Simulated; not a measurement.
# CH2GeNO, SMILES O=C=[N][GeH2]: a ladder of methods at one geometry

Run with the DFT code, driven from Python.

`ch2geno_methods.py`
```python
import logging
import sys
import warnings

import dft as az

logging.basicConfig(stream=sys.stdout, format="%(name)s: %(message)s")
logger = logging.getLogger("calc")
logger.setLevel(logging.INFO)


def main() -> None:
    warnings.simplefilter("ignore", az.DeckWarning)

    molecule = (
        az.Crystal.molecule()
        .atom("O", [1.4902, -1.4482, 1.5703])
        .atom("C", [0.758, -1.1783, 0.5492])
        .atom("N", [0.0312, -0.94, -0.4985])
        .atom("Ge", [-0.9028, 0.6122, -0.5842])
        .atom("H", [-0.5165, 1.4508, -1.806])
        .atom("H", [-0.818, 1.4394, 0.7231])
    )

    calculation = (
        molecule.calculation()
        .basis(gaussian="def2-SVP")
        .spin("collinear", total=1)
    )

    methods = ["mp2", "ccsd", "ccsd_t"]
    batch = az.Session.batch([calculation.correlation(m).input() for m in methods])
    reports = sorted(batch.plan().execute().molecular_reports, key=lambda each: each["member"])
    logger.info(f"Hartree-Fock reference {reports[0]['reference_energy_ev'] / 27.211386246:.6f} Ha")
    best = reports[-1]["free_energy_ev"] - reports[-1]["reference_energy_ev"]
    for method, each in zip(methods, reports):
        gained = each["free_energy_ev"] - each["reference_energy_ev"]
        logger.info(f"{method:8s} total {each['free_energy_ev'] / 27.211386246:.6f} Ha  correlation {gained:9.4f} eV  ({100 * gained / best:.1f} % of the last)")


if __name__ == "__main__":
    main()
```

Output of `python ch2geno_methods.py`:
```text
calc: Hartree-Fock reference -2243.252093 Ha
calc: mp2      total -2243.950464 Ha  correlation  -19.0036 eV  (96.0 % of the last)
calc: ccsd     total -2243.948809 Ha  correlation  -18.9586 eV  (95.7 % of the last)
calc: ccsd_t   total -2243.979764 Ha  correlation  -19.8010 eV  (100.0 % of the last)
```

Caveats:
- Total energies depend on the basis set; only differences at equal settings carry meaning.
- The geometry is a force-field or estimated start, not a minimum of this method, and the basis set is short of its limit. A lower total doesn't mark the better method: functionals have no common bound, and MP2 and coupled cluster aren't variational.
- The run takes the species as open-shell (spin multiplicity 2), which needn't be its ground state.
- Inner cores stay frozen; a filled d shell under the valence of the heavier atoms is correlated with it.

Time and hardware: the run behind this (6 atoms in its input) took 48 s (wall time) on one thread of Arm Neoverse V2. The host was shared, and the program was a development build.
